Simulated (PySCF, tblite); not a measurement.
# SiPbH₄: diradical character

Wanted: diradical character for SiPbH₄ (`[SiH3][PbH]`).

Computed with tblite 0.8.0 and PySCF 2.14.0 and routines of our own; the level stands in each step. Atoms count from 0.

## (1) The starting structure

6 atoms, charge 0, high-spin multiplicity 3; geometry from: distance geometry.

## (2) Optimising the geometry with GFN2-xTB, multiplicity 3

What the job is given:

```
{"job": {"kind": "relax", "method": "GFN2-xTB"}, "charge": 0, "multiplicity": 3}
Pb     1.565400    -1.155800    -0.189700
Si    -0.698200    -0.049800    -0.056800
H      2.647000     0.449700     0.013600
H     -0.936500     0.120900     1.394800
H     -1.926600    -0.693300    -0.570700
H     -0.651200     1.328300    -0.591300
```

Run with:

```console
$ OMP_NUM_THREADS=1 python exch_run.py task.json out
```

This one command runs all jobs of the session in turn.

Standard output:

```text
step      E/eV     max force
  0    -162.69781    1.130
  1    -162.73677    0.859
  2    -162.79668    0.436
  3    -162.80371    0.389
  4    -162.81300    0.316
  5    -162.81985    0.319
  6    -162.82788    0.352
  7    -162.83594    0.367
  8    -162.84597    0.312
  9    -162.85543    0.278
 10    -162.86178    0.248
 11    -162.86565    0.218
 12    -162.86903    0.202
 13    -162.87158    0.195
 14    -162.87322    0.145
 15    -162.87449    0.127
 16    -162.87634    0.206
 17    -162.87893    0.241
 18    -162.88132    0.185
 19    -162.88259    0.083
 20    -162.88304    0.061
 21    -162.88336    0.080
 22    -162.88402    0.104
 23    -162.88502    0.139
 24    -162.88611    0.137
 25    -162.88672    0.078
 26    -162.88701    0.061
 27    -162.88724    0.068
 28    -162.88763    0.082
 29    -162.88833    0.129
 30    -162.88916    0.130
 31    -162.88971    0.072
 32    -162.88987    0.028
 33    -162.88994    0.030
 34    -162.89007    0.039
 35    -162.89033    0.061
 36    -162.89074    0.080
 37    -162.89115    0.070
 38    -162.89138    0.038
 39    -162.89148    0.033
 40    -162.89158    0.041
 41    -162.89179    0.051
 42    -162.89212    0.065
 43    -162.89245    0.051
 44    -162.89262    0.027
 45    -162.89269    0.025
 46    -162.89273    0.024
 47    -162.89282    0.028
 48    -162.89301    0.046
 49    -162.89339    0.063
 50    -162.89390    0.065
 51    -162.89422    0.036
 52    -162.89432    0.011
```

The steps of the relaxation: (not every step is listed)

```tsv
step	energy from step 0 (eV)	largest force (eV/Å)
0	0.0000	1.1298
1	-0.0390	0.8589
2	-0.0989	0.4363
3	-0.1059	0.3890
4	-0.1152	0.3157
5	-0.1220	0.3188
6	-0.1301	0.3519
7	-0.1381	0.3668
8	-0.1482	0.3119
11	-0.1678	0.2179
14	-0.1754	0.1447
17	-0.1811	0.2406
20	-0.1852	0.0611
23	-0.1872	0.1385
26	-0.1892	0.0615
29	-0.1905	0.1294
32	-0.1921	0.0284
35	-0.1925	0.0611
38	-0.1936	0.0385
41	-0.1940	0.0514
44	-0.1948	0.0269
47	-0.1950	0.0280
48	-0.1952	0.0456
49	-0.1956	0.0632
50	-0.1961	0.0646
51	-0.1964	0.0358
52	-0.1965	0.0106
```

Distances of close pairs at the start and the end, largest changes first:

```tsv
bond	before (Å)	after (Å)	change (Å)
Pb0–Si1	2.523	2.662	+0.139
Pb0–H2	1.946	1.849	-0.098
Si1–H4	1.479	1.460	-0.019
Si1–H3	1.481	1.470	-0.011
Si1–H5	1.479	1.471	-0.008
```

The final coordinates are the input of the step that follows.

## (3) Geometry optimisation at PBE0-D3(BJ)/def2-SVP, multiplicity 3

What the job is given:

```
{"job": {"kind": "geom", "xc": "PBE0", "basis": "def2-SVP", "d3": "d3bj", "grid": 1, "mult": 3}, "charge": 0, "multiplicity": 3}
Pb     1.595710    -1.057571    -0.494686
Si    -0.759161     0.080886     0.001742
H      2.789727     0.167356     0.206192
H     -1.001582     0.324316     1.431202
H     -1.690596    -0.902467    -0.542468
H     -0.927953     1.391461    -0.645230
```

Standard output:

```text
step   0  E = -484.46237448  max force = 0.012637
step   1  E = -484.46747629  max force = 0.005607
step   2  E = -484.46853782  max force = 0.001349
step   3  E = -484.46864328  max force = 0.000823
step   4  E = -484.46868642  max force = 0.000434
step   5  E = -484.46869778  max force = 0.000233
optimisation converged
```

It took 15 s on 1 thread of Arm Neoverse V1, shared host.

Along the way:

```tsv
step	energy from step 0 (eV)	largest force component (eV/Å)
0	0.0000	0.6498
1	-0.1388	0.2883
2	-0.1677	0.0694
3	-0.1706	0.0423
4	-0.1718	0.0223
5	-0.1721	0.0120
```

Close pairs (by a distance rule), those that changed most:

```tsv
bond	before (Å)	after (Å)	change (Å)
Pb0–H2	1.849	1.801	-0.048
Si1–H4	1.460	1.491	+0.031
Si1–H3	1.470	1.495	+0.024
Si1–H5	1.471	1.495	+0.023
Pb0–Si1	2.662	2.663	+0.000
```

The end geometry stands in the next job.

```tsv
at the end point	value
point group (found at 0.08 Å tolerance)	Cs
dipole moment (D)	n/a
⟨S²⟩	2.003
```

## (4) Relaxing the molecule at PBE0-D3(BJ)/def2-SVP, multiplicity 1 (broken symmetry allowed)

What the job is given:

```
{"job": {"kind": "geom", "xc": "PBE0", "basis": "def2-SVP", "d3": "d3bj", "grid": 1, "mult": 1, "from_first": true, "bs": true}, "charge": 0, "multiplicity": 1}
Pb     1.611680    -0.868478    -0.396553
Si    -0.833379     0.104896     0.008634
H      3.098490    -0.002475     0.134906
H     -1.096633     0.289736     1.468187
H     -1.755592    -0.923856    -0.552053
H     -1.018421     1.404158    -0.706368
```

Standard output:

```text
step   0  E = -484.49377272  max force = 0.032737
step   1  E = -484.50616453  max force = 0.014890
step   2  E = -484.51165948  max force = 0.002484
step   3  E = -484.51238865  max force = 0.002422
step   4  E = -484.51264353  max force = 0.001796
step   5  E = -484.51276472  max force = 0.000619
step   6  E = -484.51277299  max force = 0.000179
optimisation converged
```

It took 17 s on 1 thread of Arm Neoverse V1, shared host.

Along the way:

```tsv
step	energy from step 0 (eV)	largest force component (eV/Å)
0	0.0000	1.6834
1	-0.3372	0.7657
2	-0.4867	0.1277
3	-0.5066	0.1245
4	-0.5135	0.0924
5	-0.5168	0.0318
6	-0.5170	0.0092
```

Distances of close pairs at the start and the end, largest changes first:

```tsv
bond	before (Å)	after (Å)	change (Å)
Pb0–Si1	2.663	2.739	+0.077
Pb0–H2	1.801	1.854	+0.053
Si1–H4	1.491	1.500	+0.009
Si1–H3	1.495	1.502	+0.007
Si1–H5	1.495	1.502	+0.007
```

Where it ended (Å):

```
Pb    1.7229   -1.1594   -0.5502
Si   -0.6929    0.0230   -0.0303
H     2.5007    0.3022    0.2836
H    -0.8625    0.2580    1.4431
H    -1.8763   -0.7806   -0.4835
H    -0.7858    1.3608   -0.7060
```

```tsv
at the end point	value
point group (found at 0.08 Å tolerance)	Cs
dipole moment (D)	n/a
⟨S²⟩	0.000
```

## (5) Diradical character: CASSCF and SC-NEVPT2/def2-TZVP (2,2), geometry of multiplicity 3

What the job is given:

```
{"job": {"kind": "cas", "basis": "def2-TZVP", "active": "magnetic"}, "charge": 0, "high_spin_multiplicity": 3}
Pb     1.611680    -0.868478    -0.396553
Si    -0.833379     0.104896     0.008634
H      3.098490    -0.002475     0.134906
H     -1.096633     0.289736     1.468187
H     -1.755592    -0.923856    -0.552053
H     -1.018421     1.404158    -0.706368
```

Method: CASSCF and SC-NEVPT2/def2-TZVP spin states, gas phase.

Standard output:

```text
start orbitals: natural orbitals of the high-spin HF determinant (converged)
active space: 2 electrons in 2 orbitals, 19 closed; orbitals optimised for multiplicities 3 1
macro   0  E = -483.0460411525  dE =  0.000e+00  |g| = 1.435e-01
macro   1  E = -483.0476199280  dE = -1.579e-03  |g| = 6.667e-02
macro   2  E = -483.0478813908  dE = -2.615e-04  |g| = 1.466e-02
macro   3  E = -483.0479219053  dE = -4.051e-05  |g| = 5.843e-03
macro   4  E = -483.0479402757  dE = -1.837e-05  |g| = 3.978e-03
macro   5  E = -483.0479445511  dE = -4.275e-06  |g| = 1.927e-03
macro   6  E = -483.0479452094  dE = -6.583e-07  |g| = 5.270e-04
macro   7  E = -483.0479452555  dE = -4.609e-08  |g| = 2.959e-04
CASSCF converged, mean energy = -483.0479452555
2S+1 = 3  root 0  E(CAS) = -483.03883840  E(NEVPT2) = -483.62031396  occupations 1.000 1.000
2S+1 = 1  root 0  E(CAS) = -483.05705211  E(NEVPT2) = -483.64857442  occupations 1.946 0.054
2S+1 = 1  root 1  E(CAS) = -482.99003289  E(NEVPT2) = -483.60192283  occupations 1.000 1.000
2S+1 = 1  root 2  E(CAS) = -482.90700231  E(NEVPT2) = -483.51816489  occupations 1.946 0.054
D(spin-spin) = 0.0724 cm-1, E/D = 0.288
```

Run time: 3.4 s. Hardware: 1 thread of Arm Neoverse V1, shared host; peak memory 0.31 GiB.

Key values:

```tsv
quantity	value
low less high spin (NEVPT2)	-17.7 kcal/mol
diradical index y0	0.05
```

Mulliken spin populations of the high-spin state:

```tsv
atom	value (e)
Pb0	1.72
Si1	0.19
H2	0.07
H3	0.01
H4	0.00
H5	0.01
```

## (6) Diradical character: CASSCF and SC-NEVPT2/def2-TZVP (2,2), geometry of multiplicity 3

What the job is given:

```
{"job": {"kind": "cas", "basis": "def2-TZVP", "active": "natural", "max": 6, "thr": 0.006, "orbitals": "low"}, "charge": 0, "high_spin_multiplicity": 3}
Pb     1.611680    -0.868478    -0.396553
Si    -0.833379     0.104896     0.008634
H      3.098490    -0.002475     0.134906
H     -1.096633     0.289736     1.468187
H     -1.755592    -0.923856    -0.552053
H     -1.018421     1.404158    -0.706368
```

Level: CASSCF and SC-NEVPT2/def2-TZVP spin states, gas phase.

Standard output:

```text
start orbitals: natural orbitals of the high-spin HF determinant (converged)
active space: 2 electrons in 2 orbitals, 19 closed; orbitals optimised for multiplicities 1
macro   0  E = -483.0519057823  dE =  0.000e+00  |g| = 2.841e-01
macro   1  E = -483.0601314705  dE = -8.226e-03  |g| = 1.371e-01
macro   2  E = -483.0642726575  dE = -4.141e-03  |g| = 9.091e-02
macro   3  E = -483.0660374635  dE = -1.765e-03  |g| = 5.456e-02
macro   4  E = -483.0666434913  dE = -6.060e-04  |g| = 2.521e-02
macro   5  E = -483.0667995175  dE = -1.560e-04  |g| = 1.254e-02
macro   6  E = -483.0668500775  dE = -5.056e-05  |g| = 7.767e-03
macro   7  E = -483.0668656738  dE = -1.560e-05  |g| = 3.510e-03
macro   8  E = -483.0668673962  dE = -1.722e-06  |g| = 1.886e-03
macro   9  E = -483.0668677690  dE = -3.728e-07  |g| = 9.941e-04
macro  10  E = -483.0668678702  dE = -1.012e-07  |g| = 5.788e-04
macro  11  E = -483.0668678999  dE = -2.967e-08  |g| = 2.887e-04
CASSCF converged, mean energy = -483.0668678999
2S+1 = 3  root 0  E(CAS) = -482.86361347  E(NEVPT2) = -483.51887167  occupations 1.000 1.000
2S+1 = 1  root 0  E(CAS) = -483.06686790  E(NEVPT2) = -483.64536697  occupations 1.958 0.042
2S+1 = 1  root 1  E(CAS) = -482.68621601  E(NEVPT2) = -483.58795590  occupations 1.000 1.000
2S+1 = 1  root 2  E(CAS) = -482.44892730  E(NEVPT2) = -483.40119760  occupations 1.958 0.042
D(spin-spin) = -0.2811 cm-1, E/D = 0.015
```

Run time: 1.8 s. Hardware: 1 thread of Arm Neoverse V1, shared host; peak memory 0.31 GiB.

J and the spin gap of this run are not to be taken as properties: the orbitals were optimised for multiplicity 1 alone, so the other state lies too high.

## (7) Diradical character: HF/def2-TZVP, geometry of multiplicity 3

What the job is given:

```
{"job": {"kind": "bs", "xc": "HF", "basis": "def2-TZVP", "rks": true, "grid": 1}, "charge": 0, "high_spin_multiplicity": 3}
Pb     1.611680    -0.868478    -0.396553
Si    -0.833379     0.104896     0.008634
H      3.098490    -0.002475     0.134906
H     -1.096633     0.289736     1.468187
H     -1.755592    -0.923856    -0.552053
H     -1.018421     1.404158    -0.706368
```

With the program's defaults for keys left out, this is: HF/def2-TZVP high-spin, broken-symmetry and restricted single points, gas phase.

Standard output:

```text
high-spin state, multiplicity 3
final grid: 48392 points
cycle   1  E = -482.2869433263  dE = -3.212e+01  |g| = 1.396e+00  |ddm| = 7.597e+00
cycle   2  E = -482.8128424556  dE = -5.259e-01  |g| = 7.482e-01  |ddm| = 2.893e+00
cycle   3  E = -483.0360577404  dE = -2.232e-01  |g| = 9.487e-02  |ddm| = 1.022e+00
cycle   4  E = -483.0432992508  dE = -7.242e-03  |g| = 3.280e-02  |ddm| = 1.711e-01
cycle   5  E = -483.0445159594  dE = -1.217e-03  |g| = 1.597e-02  |ddm| = 5.984e-02
cycle   6  E = -483.0449458149  dE = -4.299e-04  |g| = 5.669e-03  |ddm| = 4.197e-02
cycle   7  E = -483.0450198252  dE = -7.401e-05  |g| = 2.269e-03  |ddm| = 1.622e-02
cycle   8  E = -483.0450344438  dE = -1.462e-05  |g| = 8.163e-04  |ddm| = 8.073e-03
cycle   9  E = -483.0450364588  dE = -2.015e-06  |g| = 3.263e-04  |ddm| = 3.329e-03
cycle  10  E = -483.0450367148  dE = -2.560e-07  |g| = 1.739e-04  |ddm| = 1.101e-03
cycle  11  E = -483.0450367820  dE = -6.714e-08  |g| = 7.014e-05  |ddm| = 6.096e-04
cycle  12  E = -483.0450367995  dE = -1.751e-08  |g| = 3.333e-05  |ddm| = 3.101e-04
cycle  13  E = -483.0450368048  dE = -5.339e-09  |g| = 1.948e-05  |ddm| = 1.628e-04
converged SCF energy = -483.0450368048

broken-symmetry state, M_S = 0, start: spins of the second site flipped
final grid: 24960 points
cycle   1  E = -483.0420090783  dE = -1.961e-02  |g| = 4.598e-02  |ddm| = 2.193e-01
cycle   2  E = -483.0489180217  dE = -6.909e-03  |g| = 2.636e-02  |ddm| = 1.256e-01
cycle   3  E = -483.0532879987  dE = -4.370e-03  |g| = 1.705e-02  |ddm| = 1.366e-01
cycle   4  E = -483.0545062503  dE = -1.218e-03  |g| = 1.133e-02  |ddm| = 6.280e-02
cycle   5  E = -483.0558507348  dE = -1.344e-03  |g| = 5.185e-03  |ddm| = 1.206e-01
cycle   6  E = -483.0561410377  dE = -2.903e-04  |g| = 2.642e-03  |ddm| = 6.195e-02
cycle   7  E = -483.0562130309  dE = -7.199e-05  |g| = 1.016e-03  |ddm| = 3.714e-02
cycle   8  E = -483.0562226002  dE = -9.569e-06  |g| = 3.559e-04  |ddm| = 1.584e-02
cycle   9  E = -483.0562231014  dE = -5.013e-07  |g| = 1.664e-04  |ddm| = 3.069e-03
cycle  10  E = -483.0562231753  dE = -7.385e-08  |g| = 7.844e-05  |ddm| = 9.050e-04
cycle  11  E = -483.0562231901  dE = -1.485e-08  |g| = 3.596e-05  |ddm| = 2.323e-04
cycle  12  E = -483.0562231948  dE = -4.616e-09  |g| = 1.407e-05  |ddm| = 2.635e-04
converged SCF energy = -483.0562231948

<S^2> high spin = 2.0169, broken symmetry = 0.3952
E(HS) - E(BS) = 2455.13 cm-1
J_noodleman = -2455.13 cm-1
J_unprojected = -1227.56 cm-1
J_yamaguchi = -1513.92 cm-1

restricted closed-shell singlet
final grid: 24960 points
cycle   1  E = -483.0533974070  dE = -4.962e-03  |g| = 6.801e-02  |ddm| = 2.314e-01
cycle   2  E = -483.0539760750  dE = -5.787e-04  |g| = 3.839e-02  |ddm| = 8.459e-02
cycle   3  E = -483.0541795166  dE = -2.034e-04  |g| = 3.540e-03  |ddm| = 2.511e-02
cycle   4  E = -483.0541907021  dE = -1.119e-05  |g| = 9.640e-04  |ddm| = 1.332e-02
cycle   5  E = -483.0541913963  dE = -6.942e-07  |g| = 2.243e-04  |ddm| = 3.276e-03
cycle   6  E = -483.0541914433  dE = -4.706e-08  |g| = 7.116e-05  |ddm| = 8.377e-04
cycle   7  E = -483.0541914459  dE = -2.533e-09  |g| = 2.590e-05  |ddm| = 1.659e-04
converged SCF energy = -483.0541914459
```

It took 2.3 s on 1 thread of Arm Neoverse V1, shared host; peak memory 0.31 GiB.

J and the spin gap of this run are not to be taken as properties: the broken-symmetry state has ⟨S²⟩ 0.40 where antiparallel sites give about 1.0, so the electrons meant to stay apart are largely paired.

From this job:

```tsv
quantity	value
closed shell less high spin	-5.7 kcal/mol
```

## (8) Diradical character: TPSSh/def2-TZVP, geometry of multiplicity 3

What the job is given:

```
{"job": {"kind": "bs", "xc": "TPSSh", "basis": "def2-TZVP", "rks": true, "grid": 2}, "charge": 0, "high_spin_multiplicity": 3}
Pb     1.611680    -0.868478    -0.396553
Si    -0.833379     0.104896     0.008634
H      3.098490    -0.002475     0.134906
H     -1.096633     0.289736     1.468187
H     -1.755592    -0.923856    -0.552053
H     -1.018421     1.404158    -0.706368
```

Level: TPSSh/def2-TZVP high-spin, broken-symmetry and restricted single points, gas phase.

Standard output:

```text
high-spin state, multiplicity 3
final grid: 48392 points
cycle   1  E = -484.6672088692  dE = -2.161e-02  |g| = 3.579e-02  |ddm| = 5.473e-01
cycle   2  E = -484.6668081017  dE =  4.008e-04  |g| = 4.480e-02  |ddm| = 1.233e-01
cycle   3  E = -484.6682010546  dE = -1.393e-03  |g| = 1.099e-02  |ddm| = 6.780e-02
cycle   4  E = -484.6682532974  dE = -5.224e-05  |g| = 2.727e-03  |ddm| = 1.163e-02
cycle   5  E = -484.6682578247  dE = -4.527e-06  |g| = 5.577e-04  |ddm| = 4.434e-03
cycle   6  E = -484.6682582879  dE = -4.632e-07  |g| = 2.751e-04  |ddm| = 1.796e-03
cycle   7  E = -484.6682583829  dE = -9.500e-08  |g| = 1.504e-04  |ddm| = 6.312e-04
cycle   8  E = -484.6682584162  dE = -3.329e-08  |g| = 4.982e-05  |ddm| = 4.377e-04
cycle   9  E = -484.6682584202  dE = -4.037e-09  |g| = 2.993e-05  |ddm| = 1.714e-04
converged SCF energy = -484.6682584202

broken-symmetry state, M_S = 0, start: spins of the second site flipped
final grid: 48392 points
cycle   1  E = -484.6886208522  dE = -3.245e-02  |g| = 7.080e-02  |ddm| = 6.883e-01
cycle   2  E = -484.6916067150  dE = -2.986e-03  |g| = 5.334e-02  |ddm| = 2.039e-01
cycle   3  E = -484.6935725884  dE = -1.966e-03  |g| = 1.730e-02  |ddm| = 1.102e-01
cycle   4  E = -484.6941542851  dE = -5.817e-04  |g| = 9.913e-03  |ddm| = 6.454e-02
cycle   5  E = -484.6944925354  dE = -3.383e-04  |g| = 5.838e-03  |ddm| = 5.116e-02
cycle   6  E = -484.6949175535  dE = -4.250e-04  |g| = 3.508e-03  |ddm| = 9.851e-02
cycle   7  E = -484.6951169454  dE = -1.994e-04  |g| = 2.450e-03  |ddm| = 9.556e-02
cycle   8  E = -484.6951484202  dE = -3.147e-05  |g| = 9.678e-04  |ddm| = 3.634e-02
cycle   9  E = -484.6951545614  dE = -6.141e-06  |g| = 1.346e-04  |ddm| = 2.234e-02
cycle  10  E = -484.6951546462  dE = -8.477e-08  |g| = 7.948e-05  |ddm| = 2.532e-03
cycle  11  E = -484.6951546496  dE = -3.356e-09  |g| = 2.076e-05  |ddm| = 1.227e-04
converged SCF energy = -484.6951546496

<S^2> high spin = 2.0040, broken symmetry = 0.0000
E(HS) - E(BS) = 5903.04 cm-1
J_noodleman = -5903.04 cm-1
J_unprojected = -2951.52 cm-1
J_yamaguchi = -2945.70 cm-1

restricted closed-shell singlet
final grid: 48392 points
cycle   1  E = -484.6928686644  dE = -2.514e-03  |g| = 1.041e-01  |ddm| = 3.063e-01
cycle   2  E = -484.6926417118  dE =  2.270e-04  |g| = 1.083e-01  |ddm| = 2.205e-01
cycle   3  E = -484.6950932233  dE = -2.452e-03  |g| = 1.638e-02  |ddm| = 1.257e-01
cycle   4  E = -484.6951533335  dE = -6.011e-05  |g| = 2.580e-03  |ddm| = 1.843e-02
cycle   5  E = -484.6951545551  dE = -1.222e-06  |g| = 6.466e-04  |ddm| = 3.300e-03
cycle   6  E = -484.6951546487  dE = -9.362e-08  |g| = 1.052e-04  |ddm| = 9.874e-04
cycle   7  E = -484.6951546504  dE = -1.728e-09  |g| = 2.812e-05  |ddm| = 1.377e-04
converged SCF energy = -484.6951546504
```

Run time: 17 s. Hardware: 1 thread of Arm Neoverse V1, shared host; peak memory 0.43 GiB.

The broken-symmetry state collapsed to a closed shell, so its J has no meaning.

From this job:

```tsv
quantity	value
closed shell less high spin	-16.9 kcal/mol
```

## (9) Diradical character: TPSS/def2-TZVP, geometry of multiplicity 3

What the job is given:

```
{"job": {"kind": "bs", "xc": "TPSS", "basis": "def2-TZVP", "rks": true, "grid": 2}, "charge": 0, "high_spin_multiplicity": 3}
Pb     1.611680    -0.868478    -0.396553
Si    -0.833379     0.104896     0.008634
H      3.098490    -0.002475     0.134906
H     -1.096633     0.289736     1.468187
H     -1.755592    -0.923856    -0.552053
H     -1.018421     1.404158    -0.706368
```

Method: TPSS/def2-TZVP high-spin, broken-symmetry and restricted single points, gas phase.

Standard output:

```text
high-spin state, multiplicity 3
final grid: 48392 points
cycle   1  E = -484.6759394937  dE = -2.634e-02  |g| = 4.338e-02  |ddm| = 6.343e-01
cycle   2  E = -484.6738254863  dE =  2.114e-03  |g| = 6.768e-02  |ddm| = 1.623e-01
cycle   3  E = -484.6772427375  dE = -3.417e-03  |g| = 1.521e-02  |ddm| = 1.099e-01
cycle   4  E = -484.6773517455  dE = -1.090e-04  |g| = 3.042e-03  |ddm| = 1.714e-02
cycle   5  E = -484.6773558180  dE = -4.072e-06  |g| = 5.895e-04  |ddm| = 3.813e-03
cycle   6  E = -484.6773561022  dE = -2.842e-07  |g| = 3.655e-04  |ddm| = 1.742e-03
cycle   7  E = -484.6773562227  dE = -1.205e-07  |g| = 1.086e-04  |ddm| = 6.033e-04
cycle   8  E = -484.6773562381  dE = -1.543e-08  |g| = 6.272e-05  |ddm| = 3.315e-04
cycle   9  E = -484.6773562418  dE = -3.747e-09  |g| = 2.077e-05  |ddm| = 1.573e-04
converged SCF energy = -484.6773562418

broken-symmetry state, M_S = 0, start: spins of the second site flipped
final grid: 48392 points
cycle   1  E = -484.6991947143  dE = -3.329e-02  |g| = 8.542e-02  |ddm| = 8.756e-01
cycle   2  E = -484.7004312461  dE = -1.237e-03  |g| = 7.732e-02  |ddm| = 2.413e-01
cycle   3  E = -484.7039790091  dE = -3.548e-03  |g| = 2.132e-02  |ddm| = 1.545e-01
cycle   4  E = -484.7043729755  dE = -3.940e-04  |g| = 1.103e-02  |ddm| = 5.564e-02
cycle   5  E = -484.7045378965  dE = -1.649e-04  |g| = 4.716e-03  |ddm| = 3.679e-02
cycle   6  E = -484.7046666659  dE = -1.288e-04  |g| = 3.012e-03  |ddm| = 4.777e-02
cycle   7  E = -484.7047587878  dE = -9.212e-05  |g| = 1.291e-03  |ddm| = 6.705e-02
cycle   8  E = -484.7047691032  dE = -1.032e-05  |g| = 7.881e-04  |ddm| = 2.435e-02
cycle   9  E = -484.7047697931  dE = -6.899e-07  |g| = 2.429e-04  |ddm| = 6.190e-03
cycle  10  E = -484.7047698312  dE = -3.810e-08  |g| = 7.016e-05  |ddm| = 5.162e-04
cycle  11  E = -484.7047698347  dE = -3.520e-09  |g| = 1.759e-05  |ddm| = 5.404e-04
converged SCF energy = -484.7047698347

<S^2> high spin = 2.0032, broken symmetry = 0.0000
E(HS) - E(BS) = 6016.59 cm-1
J_noodleman = -6016.59 cm-1
J_unprojected = -3008.29 cm-1
J_yamaguchi = -3003.45 cm-1

restricted closed-shell singlet
final grid: 48392 points
cycle   1  E = -484.7015896430  dE = -1.820e-03  |g| = 1.143e-01  |ddm| = 3.308e-01
cycle   2  E = -484.7001280973  dE =  1.462e-03  |g| = 1.333e-01  |ddm| = 3.038e-01
cycle   3  E = -484.7046162309  dE = -4.488e-03  |g| = 2.499e-02  |ddm| = 1.933e-01
cycle   4  E = -484.7047666368  dE = -1.504e-04  |g| = 3.820e-03  |ddm| = 3.148e-02
cycle   5  E = -484.7047695806  dE = -2.944e-06  |g| = 1.008e-03  |ddm| = 5.442e-03
cycle   6  E = -484.7047698308  dE = -2.502e-07  |g| = 1.256e-04  |ddm| = 1.742e-03
cycle   7  E = -484.7047698340  dE = -3.167e-09  |g| = 5.851e-05  |ddm| = 2.763e-04
converged SCF energy = -484.7047698340
```

Run time: 20 s. Hardware: 1 thread of Arm Neoverse V1, shared host; peak memory 0.43 GiB.

The broken-symmetry state collapsed to a closed shell, so its J has no meaning.

Key values:

```tsv
quantity	value
closed shell less high spin	-17.2 kcal/mol
```

(Part 1 of 3 ends here.)
